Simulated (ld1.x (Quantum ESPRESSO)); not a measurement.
**Cd: generating and testing a PAW potential**

Do these settings give a usable potential? It is generated, then checked for transferability, scattering, ghosts and hardness.

Method: ld1.x (Quantum ESPRESSO) 7.5, PBE, scalar-relativistic.

## Step 1: Starting point

The settings as typed:

```json
{
 "element": "cadmium (Cd, Z = 48)",
 "type": "PAW",
 "frozen core": "[Ar] 3d10",
 "valence charge": "20",
 "reference configuration": "4s2 4p6 4d10 5s1 5p0 (charge +1)",
 "partial waves": "4s (bound): rcut 1.15, rcutus 1.55 bohr; 5s (bound): rcut 1.15, rcutus 1.55 bohr; 4p (bound): rcut 1.60, rcutus 1.95 bohr; 5p (bound, empty): rcut 1.60, rcutus 1.95 bohr; 4d (bound): rcut 1.35, rcutus 1.55 bohr; 4d channel at -0.81 Ry: rcut 1.35, rcutus 1.55 bohr",
 "local potential": "all-electron potential smoothed inside 1.60 bohr (lloc = -2)",
 "core correction": "not asked for",
 "augmentation charge": "GAUSS, radius 0.95 bohr"
}
```

## Step 2: The generation run

Cd.in

```
 &input
   title='Cd', zed=48., rel=1, dft='PBE', iswitch=3,
   config='[Kr] 4d10 5s1 5p0',
   nld=3, rlderiv=2.15, eminld=-10.0, emaxld=5.0, deld=0.04
 /
 &inputp
   pseudotype=3, lpaw=.true., tm=.true., lloc=-2, rcloc=1.60,
   nlcc=.false.,
   which_augfun='GAUSS', rmatch_augfun=0.95,
   file_pseudopw='Cd.UPF', file_wfcaegen='ae.wfc', file_wfcncgen='nc.wfc', file_beta='beta', file_chi='chi', file_wfcusgen='us.wfc'
 /
6
4S  1  0   2.00   0.00  1.15  1.55  0.0
5S  2  0   1.00   0.00  1.15  1.55  0.0
4P  2  1   6.00   0.00  1.60  1.95  0.0
5P  3  1   0.00   0.00  1.60  1.95  0.0
4D  3  2  10.00   0.00  1.35  1.55  0.0
4D  3  2   0.00  -0.81  1.35  1.55  0.0
 &test
   configts(1)='4s2 4p6 4d10 5s1 5p0'
 /
```

Run with:

```bash
ld1.x < Cd.in > Cd.out
```

The output, Cd.out (without the banner and most projector matrices):

```text
     Program LD1 v.7.5
     --------------------------- All-electron run ----------------------------

     Cd
     scalar relativistic calculation

     atomic number is 48.00
     dft =PBE   lsd =0 sic =0 latt =0  beta=0.20 tr2=1.0E-14
     Exchange-correlation= PBE
                           (   1   4   3   4   0   0   0)
     mesh =1239 r(mesh) =  99.86297 a.u. xmin = -7.00 dx = 0.01250
     1 Ry =  13.60569312 eV, c = 137.03599908

     n l     nl                  e(Ry)          e(Ha)          e(eV)
     1 0     1S 1( 2.00)     -1950.2585      -975.1292    -26534.6180
     2 0     2S 1( 2.00)      -290.0848      -145.0424     -3946.8042
     2 1     2P 1( 6.00)      -260.3516      -130.1758     -3542.2635
     3 0     3S 1( 2.00)       -54.5908       -27.2954      -742.7459
     3 1     3P 1( 6.00)       -44.8376       -22.4188      -610.0466
     4 0     4S 1( 2.00)        -8.4343        -4.2171      -114.7540
     4 1     4P 1( 6.00)        -5.5727        -2.7863       -75.8198
     3 2     3D 1(10.00)       -29.5763       -14.7882      -402.4063
     4 2     4D 1(10.00)        -1.5075        -0.7537       -20.5100
     5 0     5S 1( 1.00)        -0.9597        -0.4799       -13.0579
     5 1     5P 1( 0.00)        -0.5420        -0.2710        -7.3746

     final scf error:  2.3E-15 reached in  28 iterations

     Etot =  -11188.632128 Ry,   -5594.316064 Ha, -152229.095197 eV

     Ekin =   11642.799731 Ry,    5821.399866 Ha,  158408.360233 eV
     Encl =  -27022.639846 Ry,  -13511.319923 Ha, -367661.745121 eV
     Eh   =    4499.395803 Ry,    2249.697901 Ha,   61217.398530 eV
     Exc  =    -308.187815 Ry,    -154.093908 Ha,   -4193.108839 eV

     normalization and overlap integrals

     s(1S/1S) =  1.000000  <r> =   0.0304  <r2> =    0.0012  r(max) =   0.0196
     s(2S/2S) =  1.000000  <r> =   0.1317  <r2> =    0.0204  r(max) =   0.1112
     s(2P/2P) =  1.000000  <r> =   0.1149  <r2> =    0.0161  r(max) =   0.0888
     s(3S/3S) =  1.000000  <r> =   0.3583  <r2> =    0.1468  r(max) =   0.3259
     s(3P/3P) =  1.000000  <r> =   0.3571  <r2> =    0.1480  r(max) =   0.3178
     s(4S/4S) =  1.000000  <r> =   0.8794  <r2> =    0.8761  r(max) =   0.7916
     s(4P/4P) =  1.000000  <r> =   0.9603  <r2> =    1.0567  r(max) =   0.8427
     s(3D/3D) =  1.000000  <r> =   0.3347  <r2> =    0.1333  r(max) =   0.2668
     s(4D/4D) =  1.000000  <r> =   1.2720  <r2> =    1.9586  r(max) =   0.9790
     s(5S/5S) =  1.000000  <r> =   2.6503  <r2> =    8.0032  r(max) =   2.2340
     s(5P/5P) =  1.000000  <r> =   3.4559  <r2> =   13.7146  r(max) =   2.8329

     ------------------------ End of All-electron run ------------------------

     --------------------- Generating PAW atomic setup --------------------

      Generating local potential from pseudized AE potential:
      Matching radius rcloc =   1.6000
      Enforcing V''(0)=0 (lloc=-2)

      Local pseudo, rcloc= 1.614 Estimated cut-off energy=    12.45 Ry

      Computing core charge for PAW:

       r > 0.57 : true rho core
       r < 0.57 : rho core = a sin(br)/r    a=  48.86  b=   4.73

      Integrated core pseudo-charge :   7.51
      Wfc-us  4S rcutus= 1.535  Estimated cut-off energy=    23.86 Ry
      Wfc-us  5S rcutus= 1.535  Estimated cut-off energy=    48.55 Ry
      Wfc-us  4P rcutus= 1.972  Estimated cut-off energy=    22.96 Ry
      Wfc-us  5P rcutus= 1.972  Estimated cut-off energy=    17.60 Ry
      Wfc-us  4D rcutus= 1.535  Estimated cut-off energy=    49.36 Ry
      Wfc-us  4D rcutus= 1.535  Estimated cut-off energy=    53.00 Ry

     Required augmentation: GAUSS   radius:    0.950000
     Message from routine us2paw:
     GAUSS augmentation functions are ususally harder than BESSEL; use BESSEL instead unless you have discontinuity in local potential

     Estimated PAW energy = -605.428333 Ryd

     The PAW screened D coefficients
    -2.10204     0.68334     0.00000     0.00000     0.00000     0.00000
     0.68334    -0.10172     0.00000     0.00000     0.00000     0.00000
     0.00000     0.00000    -4.77857    -0.60842     0.00000     0.00000
     0.00000     0.00000    -0.60842     0.11122     0.00000     0.00000
     0.00000     0.00000     0.00000     0.00000    -2.57466    -1.55517
     0.00000     0.00000     0.00000     0.00000    -1.55517    -0.93729

     The PAW descreened D coefficients (US)
    -3.24176    -2.52199     0.00000     0.00000     0.00000     0.00000
    -2.52199    -2.39291     0.00000     0.00000     0.00000     0.00000
     0.00000     0.00000     6.53333     2.26080     0.00000     0.00000
     0.00000     0.00000     2.26080     0.37384     0.00000     0.00000
     0.00000     0.00000     0.00000     0.00000     0.36626     0.32766
     0.00000     0.00000     0.00000     0.00000     0.32766     0.26595

     ------------------- End of pseudopotential generation -------------------

     [... the all-electron block is printed once more ...]


     Computing logarithmic derivative in   2.13842
     Computing logarithmic derivative in   2.13842
     Computing the partial wave expansion
     R is outside the sphere for l=    0 j= 0.00
     R is outside the sphere for l=    0 j= 0.00
     R is outside the sphere for l=    1 j= 0.00
     R is outside the sphere for l=    1 j= 0.00
     R is outside the sphere for l=    2 j= 0.00
     R is outside the sphere for l=    2 j= 0.00

     ---------------------- Testing the pseudopotential ----------------------

     Cd
     scalar relativistic calculation

     atomic number is 48.00   valence charge is 20.00
     dft = SLA  PW   PBX  PBC   lsd =0 sic =0 latt =0  beta=0.20 tr2=1.0E-14
     mesh =1239 r(mesh) =  99.86297 xmin = -7.00 dx = 0.01250

     n l     nl             e AE (Ry)        e PS (Ry)    De AE-PS (Ry)
     1 0     4S   1( 2.00)       -8.43427       -8.43423       -0.00004
     2 1     4P   1( 6.00)       -5.57265       -5.57261       -0.00004
     3 2     4D   1(10.00)       -1.50745       -1.50744       -0.00002
     2 0     5S   1( 1.00)       -0.95974       -0.95973       -0.00001
     3 1     5P   1( 0.00)       -0.54202       -0.54201       -0.00001

     eps = 2.6E-16  iter =  6

     Etot =  -11188.632128 Ry,   -5594.316064 Ha, -152229.095197 eV
     Etotps =  -605.428369 Ry,    -302.714185 Ha,   -8237.272601 eV

     Ekin =     443.870655 Ry,     221.935328 Ha,    6039.167920 eV
     Encl =   -1019.765441 Ry,    -509.882721 Ha,  -13874.615650 eV
     Ehrt =     278.654340 Ry,     139.327170 Ha,    3791.285432 eV
     Ecxc =    -308.187923 Ry,    -154.093961 Ha,   -4193.110303 eV

     ---------------------- End of pseudopotential test ----------------------
```

Run time: 2.6 s. Hardware: 1 thread of Neoverse-N1, shared host. This counts the later configuration tests of the new file too.

Partial waves on a coarse radial grid (AE all-electron, PS pseudo):

| r (bohr) | 5s AE | 5s PS |
| --- | --- | --- |
| 0.098 | 0.1320 | 0.2505 |
| 0.195 | -0.1232 | 0.4707 |
| 0.292 | -0.1974 | 0.6401 |
| 0.390 | -0.0465 | 0.7437 |
| 0.488 | 0.1468 | 0.7731 |
| 0.585 | 0.2774 | 0.7328 |
| 0.682 | 0.3230 | 0.6352 |
| 0.780 | 0.2944 | 0.4957 |
| 0.878 | 0.2144 | 0.3345 |
| 0.975 | 0.1069 | 0.1710 |
| 1.072 | -0.0115 | 0.0167 |
| 1.170 | -0.1306 | -0.1221 |
| 1.268 | -0.2420 | -0.2412 |
| 1.365 | -0.3407 | -0.3413 |
| 1.463 | -0.4270 | -0.4271 |
| 1.560 | -0.4989 | -0.4989 |
| 1.658 | -0.5582 | -0.5582 |
| 1.755 | -0.6046 | -0.6046 |
| 1.852 | -0.6401 | -0.6401 |
| 1.950 | -0.6657 | -0.6657 |
| 2.047 | -0.6825 | -0.6825 |
| 2.145 | -0.6916 | -0.6916 |
| 2.242 | -0.6941 | -0.6941 |
| 2.340 | -0.6911 | -0.6911 |
| 2.438 | -0.6833 | -0.6833 |
| 2.535 | -0.6717 | -0.6717 |

## Step 3: Transferability test

Cd.test.in

```
 &input
   title='Cd', zed=48., rel=1, dft='PBE', iswitch=2,
   config='[Kr] 4d10 5s1 5p0'
 /
 &test
   file_pseudo='Cd.UPF', nconf=8,
   configts(1)='4s2 4p6 4d10 5s1 5p0',
   configts(2)='4s2 4p6 4d10 5s2 5p0',
   configts(3)='4s2 4p6 4d10 5s0 5p0',
   configts(4)='4s2 4p6 4d9 5s0 5p0',
   configts(5)='4s2 4p6 4d10 5s0 5p2',
   configts(6)='4s2 4p6 4d9 5s2 5p1',
   configts(7)='4s2 4p6 4d9 5s2 5p0',
   configts(8)='4s2 4p6 4d10 5s1 5p1'
 /
```

Run with:

```bash
ld1.x < Cd.test.in > Cd.test.out
```

Cd.test.out, the pseudopotential blocks:

```text
     ---------------------- Testing the pseudopotential ----------------------

     Cd
     scalar relativistic calculation

     atomic number is 48.00   valence charge is 20.00
     dft =SLA  PW   PBX  PBC   lsd =0 sic =0 latt =0  beta=0.20 tr2=1.0E-14
     mesh =1239 r(mesh) =  99.86297 xmin = -7.00 dx = 0.01250

     n l     nl             e AE (Ry)        e PS (Ry)    De AE-PS (Ry)
     1 0     4S   1( 2.00)       -8.43427       -8.43423       -0.00004
     2 1     4P   1( 6.00)       -5.57265       -5.57261       -0.00004
     3 2     4D   1(10.00)       -1.50745       -1.50744       -0.00002
     2 0     5S   1( 1.00)       -0.95974       -0.95973       -0.00001
     3 1     5P   1( 0.00)       -0.54202       -0.54201       -0.00001

     eps = 2.6E-16  iter =  6

     Etot =  -11188.632128 Ry,   -5594.316064 Ha, -152229.095197 eV
     Etotps =  -605.428369 Ry,    -302.714185 Ha,   -8237.272601 eV

     Ekin =     443.870655 Ry,     221.935328 Ha,    6039.167920 eV
     Encl =   -1019.765441 Ry,    -509.882721 Ha,  -13874.615650 eV
     Ehrt =     278.654340 Ry,     139.327170 Ha,    3791.285432 eV
     Ecxc =    -308.187923 Ry,    -154.093961 Ha,   -4193.110303 eV

     ---------------------- End of pseudopotential test ----------------------

     ---------------------- Testing the pseudopotential ----------------------

     Cd
     [...]
     n l     nl             e AE (Ry)        e PS (Ry)    De AE-PS (Ry)
     1 0     4S   1( 2.00)       -7.78479       -7.78487        0.00008
     2 1     4P   1( 6.00)       -4.92199       -4.92186       -0.00012
     3 2     4D   1(10.00)       -0.86235       -0.86234       -0.00001
     2 0     5S   1( 2.00)       -0.41595       -0.41594       -0.00000
     3 1     5P   1( 0.00)       -0.08698       -0.08697       -0.00002

     eps = 5.8E-15  iter = 14

     Etot =  -11189.313619 Ry,   -5594.656809 Ha, -152238.367353 eV
     Etotps =  -606.109994 Ry,    -303.054997 Ha,   -8246.546576 eV
     dEtot_ae =      -0.681491 Ry
     dEtot_ps =      -0.681625 Ry,   Delta E=       0.000134 Ry

     [...]
     ---------------------- End of pseudopotential test ----------------------

     ---------------------- Testing the pseudopotential ----------------------

     Cd
     [...]
     n l     nl             e AE (Ry)        e PS (Ry)    De AE-PS (Ry)
     1 0     4S   1( 2.00)       -9.17447       -9.17432       -0.00015
     2 1     4P   1( 6.00)       -6.31349       -6.31366        0.00016
     3 2     4D   1(10.00)       -2.23756       -2.23752       -0.00003
     2 0     5S   1( 0.00)       -1.56658       -1.56655       -0.00003
     3 1     5P   1( 0.00)       -1.07267       -1.07260       -0.00007

     eps = 5.1E-15  iter =  9

     Etot =  -11187.373385 Ry,   -5593.686692 Ha, -152211.969123 eV
     Etotps =  -604.169418 Ry,    -302.084709 Ha,   -8220.143698 eV
     dEtot_ae =       1.258743 Ry
     dEtot_ps =       1.258951 Ry,   Delta E=      -0.000208 Ry

     [...]
     ---------------------- End of pseudopotential test ----------------------

     ---------------------- Testing the pseudopotential ----------------------

     Cd
     [...]
     n l     nl             e AE (Ry)        e PS (Ry)    De AE-PS (Ry)
     1 0     4S   1( 2.00)      -10.39555      -10.39647        0.00092
     2 1     4P   1( 6.00)       -7.51668       -7.51796        0.00127
     3 2     4D   1( 9.00)       -3.36791       -3.36837        0.00045
     2 0     5S   1( 0.00)       -2.37125       -2.37139        0.00014
     3 1     5P   1( 0.00)       -1.77919       -1.77841       -0.00077

     eps = 7.5E-15  iter =  9

     Etot =  -11184.579779 Ry,   -5592.289889 Ha, -152173.960183 eV
     Etotps =  -601.375320 Ry,    -300.687660 Ha,   -8182.128054 eV
     dEtot_ae =       4.052349 Ry
     dEtot_ps =       4.053049 Ry,   Delta E=      -0.000701 Ry

     [...]
     ---------------------- End of pseudopotential test ----------------------

     ---------------------- Testing the pseudopotential ----------------------

     Cd
     [...]
     n l     nl             e AE (Ry)        e PS (Ry)    De AE-PS (Ry)
     1 0     4S   1( 2.00)       -8.05360       -8.05315       -0.00045
     2 1     4P   1( 6.00)       -5.19170       -5.19182        0.00012
     3 2     4D   1(10.00)       -1.12300       -1.12286       -0.00014
     2 0     5S   1( 0.00)       -0.58278       -0.58275       -0.00003
     3 1     5P   1( 2.00)       -0.20444       -0.20444       -0.00001

     eps = 3.5E-15  iter = 13

     Etot =  -11188.602876 Ry,   -5594.301438 Ha, -152228.697212 eV
     Etotps =  -605.399137 Ry,    -302.699568 Ha,   -8236.874874 eV
     dEtot_ae =       0.029251 Ry
     dEtot_ps =       0.029232 Ry,   Delta E=       0.000019 Ry

     [...]
     ---------------------- End of pseudopotential test ----------------------

     ---------------------- Testing the pseudopotential ----------------------

     Cd
     [...]
     n l     nl             e AE (Ry)        e PS (Ry)    De AE-PS (Ry)
     1 0     4S   1( 2.00)       -8.26695       -8.26749        0.00054
     2 1     4P   1( 6.00)       -5.38927       -5.38952        0.00025
     3 2     4D   1( 9.00)       -1.26867       -1.26884        0.00017
     2 0     5S   1( 2.00)       -0.58792       -0.58795        0.00003
     3 1     5P   1( 1.00)       -0.18563       -0.18565        0.00002

     eps = 3.2E-15  iter = 14

     Etot =  -11188.384156 Ry,   -5594.192078 Ha, -152225.721371 eV
     Etotps =  -605.180446 Ry,    -302.590223 Ha,   -8233.899439 eV
     dEtot_ae =       0.247972 Ry
     dEtot_ps =       0.247923 Ry,   Delta E=       0.000049 Ry

     [...]
     ---------------------- End of pseudopotential test ----------------------

     ---------------------- Testing the pseudopotential ----------------------

     Cd
     [...]
     n l     nl             e AE (Ry)        e PS (Ry)    De AE-PS (Ry)
     1 0     4S   1( 2.00)       -8.80570       -8.80623        0.00053
     2 1     4P   1( 6.00)       -5.92836       -5.92826       -0.00010
     3 2     4D   1( 9.00)       -1.80616       -1.80623        0.00007
     2 0     5S   1( 2.00)       -1.07221       -1.07221       -0.00000
     3 1     5P   1( 0.00)       -0.61331       -0.61323       -0.00008

     eps = 5.4E-15  iter = 15

     Etot =  -11187.992505 Ry,   -5593.996252 Ha, -152220.392685 eV
     Etotps =  -604.788725 Ry,    -302.394363 Ha,   -8228.569800 eV
     dEtot_ae =       0.639623 Ry
     dEtot_ps =       0.639644 Ry,   Delta E=      -0.000021 Ry

     [...]
     ---------------------- End of pseudopotential test ----------------------

     ---------------------- Testing the pseudopotential ----------------------

     Cd
     [...]
     n l     nl             e AE (Ry)        e PS (Ry)    De AE-PS (Ry)
     1 0     4S   1( 2.00)       -7.93034       -7.93014       -0.00020
     2 1     4P   1( 6.00)       -5.06808       -5.06807       -0.00001
     3 2     4D   1(10.00)       -1.00419       -1.00411       -0.00008
     2 0     5S   1( 1.00)       -0.50918       -0.50916       -0.00002
     3 1     5P   1( 1.00)       -0.15257       -0.15256       -0.00001

     eps = 3.1E-15  iter =  8

     Etot =  -11188.970706 Ry,   -5594.485353 Ha, -152233.701793 eV
     Etotps =  -605.767013 Ry,    -302.883506 Ha,   -8241.880076 eV
     dEtot_ae =      -0.338579 Ry
     dEtot_ps =      -0.338643 Ry,   Delta E=       0.000065 Ry

     [...]
     ---------------------- End of pseudopotential test ----------------------
```

Excitation and ionisation energies from 4s2 4p6 4d10 5s1 5p0, with the error of the potential.

| valence configuration | charge | ΔE all-electron (eV) | error AE − PS (meV) |
| --- | --- | --- | --- |
| 4s2 4p6 4d10 5s2 5p0 | 0 | -9.272 | +1.8 |
| 4s2 4p6 4d10 5s0 5p0 | +2 | 17.126 | -2.8 |
| 4s2 4p6 4d9 5s0 5p0 | +3 | 55.135 | -9.5 |
| 4s2 4p6 4d10 5s0 5p2 | 0 | 0.398 | +0.3 |
| 4s2 4p6 4d9 5s2 5p1 | 0 | 3.374 | +0.7 |
| 4s2 4p6 4d9 5s2 5p0 | +1 | 8.703 | -0.3 |
| 4s2 4p6 4d10 5s1 5p1 | 0 | -4.607 | +0.9 |

## Step 4: Does it scatter like the atom?

Taken from the files of the generation run. The phase is arctan(r·u′/u) with u = r·R, unwrapped, with energies in Ry. A pole is an energy at which the radial function vanishes at the test radius. The pseudo phase is shifted by a multiple of π to meet the all-electron one at the reference energy. Levels narrower than the energy grid can be missing from the poles. The last column is the largest difference on the grid between −1 and +1 Ry.

| channel | radius (bohr) | reference (Ry) | poles AE | poles PS | window around the reference with phases within 0.05 rad (Ry) | largest difference near zero (rad) |
| --- | --- | --- | --- | --- | --- | --- |
| s | 2.14 | -0.96 | -8.39, 3.25 | -8.39, 3.24 | the whole range | 0.000 |
| p | 2.14 | -0.54 | -5.47, 4.98 | -5.47 | the whole range | 0.016 |
| d | 2.14 | -1.51 | -1.04 | -1.04 | the whole range | 0.000 |

Phases (rad) along the scan:

| E (Ry) | p AE | p PS | d AE | d PS |
| --- | --- | --- | --- | --- |
| -10.00 | 1.407 | 1.408 | 1.418 | 1.418 |
| -9.52 | 1.402 | 1.403 | 1.414 | 1.414 |
| -9.04 | 1.395 | 1.397 | 1.409 | 1.409 |
| -8.56 | 1.388 | 1.390 | 1.404 | 1.404 |
| -8.08 | 1.380 | 1.381 | 1.399 | 1.399 |
| -7.60 | 1.370 | 1.371 | 1.393 | 1.393 |
| -7.12 | 1.356 | 1.357 | 1.386 | 1.386 |
| -6.64 | 1.334 | 1.335 | 1.378 | 1.378 |
| -6.16 | 1.283 | 1.285 | 1.369 | 1.369 |
| -5.68 | 0.154 | 0.161 | 1.359 | 1.359 |
| -5.20 | -1.702 | -1.701 | 1.347 | 1.347 |
| -4.72 | -1.762 | -1.760 | 1.332 | 1.332 |
| -4.24 | -1.792 | -1.791 | 1.312 | 1.312 |
| -3.76 | -1.818 | -1.817 | 1.287 | 1.287 |
| -3.28 | -1.845 | -1.844 | 1.249 | 1.249 |
| -2.80 | -1.877 | -1.876 | 1.184 | 1.184 |
| -2.32 | -1.917 | -1.915 | 1.034 | 1.034 |
| -1.84 | -1.970 | -1.968 | 0.258 | 0.258 |
| -1.36 | -2.045 | -2.045 | -1.357 | -1.357 |
| -0.88 | -2.163 | -2.163 | -1.626 | -1.626 |
| -0.40 | -2.365 | -2.365 | -1.729 | -1.729 |
| 0.08 | -2.748 | -2.746 | -1.800 | -1.800 |
| 0.56 | -3.370 | -3.359 | -1.868 | -1.868 |
| 1.04 | -3.923 | -3.906 | -1.948 | -1.949 |
| 1.52 | -4.229 | -4.213 | -2.062 | -2.062 |
| 2.00 | -4.396 | -4.380 | -2.247 | -2.248 |
| 2.48 | -4.496 | -4.481 | -2.597 | -2.598 |
| 2.96 | -4.564 | -4.548 | -3.219 | -3.219 |
| 3.44 | -4.613 | -4.596 | -3.837 | -3.836 |
| 3.92 | -4.650 | -4.633 | -4.181 | -4.179 |
| 4.40 | -4.681 | -4.662 | -4.361 | -4.359 |
| 4.88 | -4.707 | -4.686 | -4.467 | -4.465 |

## Step 5: Plane-wave convergence, by spherical Bessel functions

This step uses the generator's waves and projectors in a separate script. Basis: spherical Bessel functions vanishing at 20 bohr, q² up to the cutoff; potential fixed at the reference.

All-electron valence levels (Ry): 4s -8.4343, 5s -0.9597, 4p -5.5727, 5p -0.5420, 4d -1.5074. The lowest levels of each channel (Ry) by cutoff; the last column sums, over occupied levels, occupation times the distance from the level at 400 Ry. A positive value at high cutoff is not a bound level.

| cutoff (Ry) | s #1 | s #2 | p #1 | p #2 | d #1 | f #1 | Σ f·Δε (mRy) |
| --- | --- | --- | --- | --- | --- | --- | --- |
| 8 | -7.9204 | -0.7950 | -4.2499 | -0.5092 | -0.3475 | -0.0529 | 20728.3 |
| 15 | -8.3641 | -0.8794 | -5.5410 | -0.5417 | -0.6258 | -0.0529 | 9227.5 |
| 21 | -8.4275 | -0.9163 | -5.5713 | -0.5419 | -1.0417 | -0.0529 | 4723.2 |
| 35 | -8.4335 | -0.9543 | -5.5725 | -0.5420 | -1.4809 | -0.0529 | 273.3 |
| 45 | -8.4341 | -0.9593 | -5.5726 | -0.5420 | -1.5061 | -0.0529 | 15.0 |
| 55 | -8.4342 | -0.9595 | -5.5726 | -0.5420 | -1.5066 | -0.0529 | 9.7 |
| 60 | -8.4342 | -0.9595 | -5.5726 | -0.5420 | -1.5068 | -0.0529 | 7.4 |
| 80 | -8.4343 | -0.9597 | -5.5727 | -0.5420 | -1.5074 | -0.0529 | 1.2 |
| 90 | -8.4343 | -0.9597 | -5.5727 | -0.5420 | -1.5074 | -0.0529 | 0.9 |
| 110 | -8.4343 | -0.9597 | -5.5727 | -0.5420 | -1.5074 | -0.0529 | 0.4 |
| 400 | -8.4343 | -0.9598 | -5.5727 | -0.5420 | -1.5075 | -0.0529 | 0.0 |

The sum stays within 10 mRy from 55 Ry and within 1 mRy from 90 Ry. The sum leaves out empty levels, which can need more. Ghost test: no level below the all-electron spectrum of its channel (s, p, d, f tested).

## Step 6: Outcome

| quantity | value |
| --- | --- |
| cutoffs for 10 and 1 mRy, occupied levels | 55 Ry and 90 Ry |
| bound ghosts | none found |
| largest test error (AE − PS) | -9.5 meV, for 4s2 4p6 4d9 5s0 5p0 |
| largest phase difference near zero energy, channels read | 0.016 rad |
| lowest eigenvalue of the overlap (Bessel basis) | 0.081 (s) |

What this shows: The worst unpolarised test, 4s2 4p6 4d9 5s0 5p0, is off by 9.5 meV on 55.1 eV; by total energies transferability rates as good. The potential is of middling hardness: the looser tolerance needs 55 Ry. It is free of bound ghosts as far as tested. Near zero energy the phases of the channels with partial waves agree within 0.016 rad. These are tests on the free atom; a crystal test is still owed.
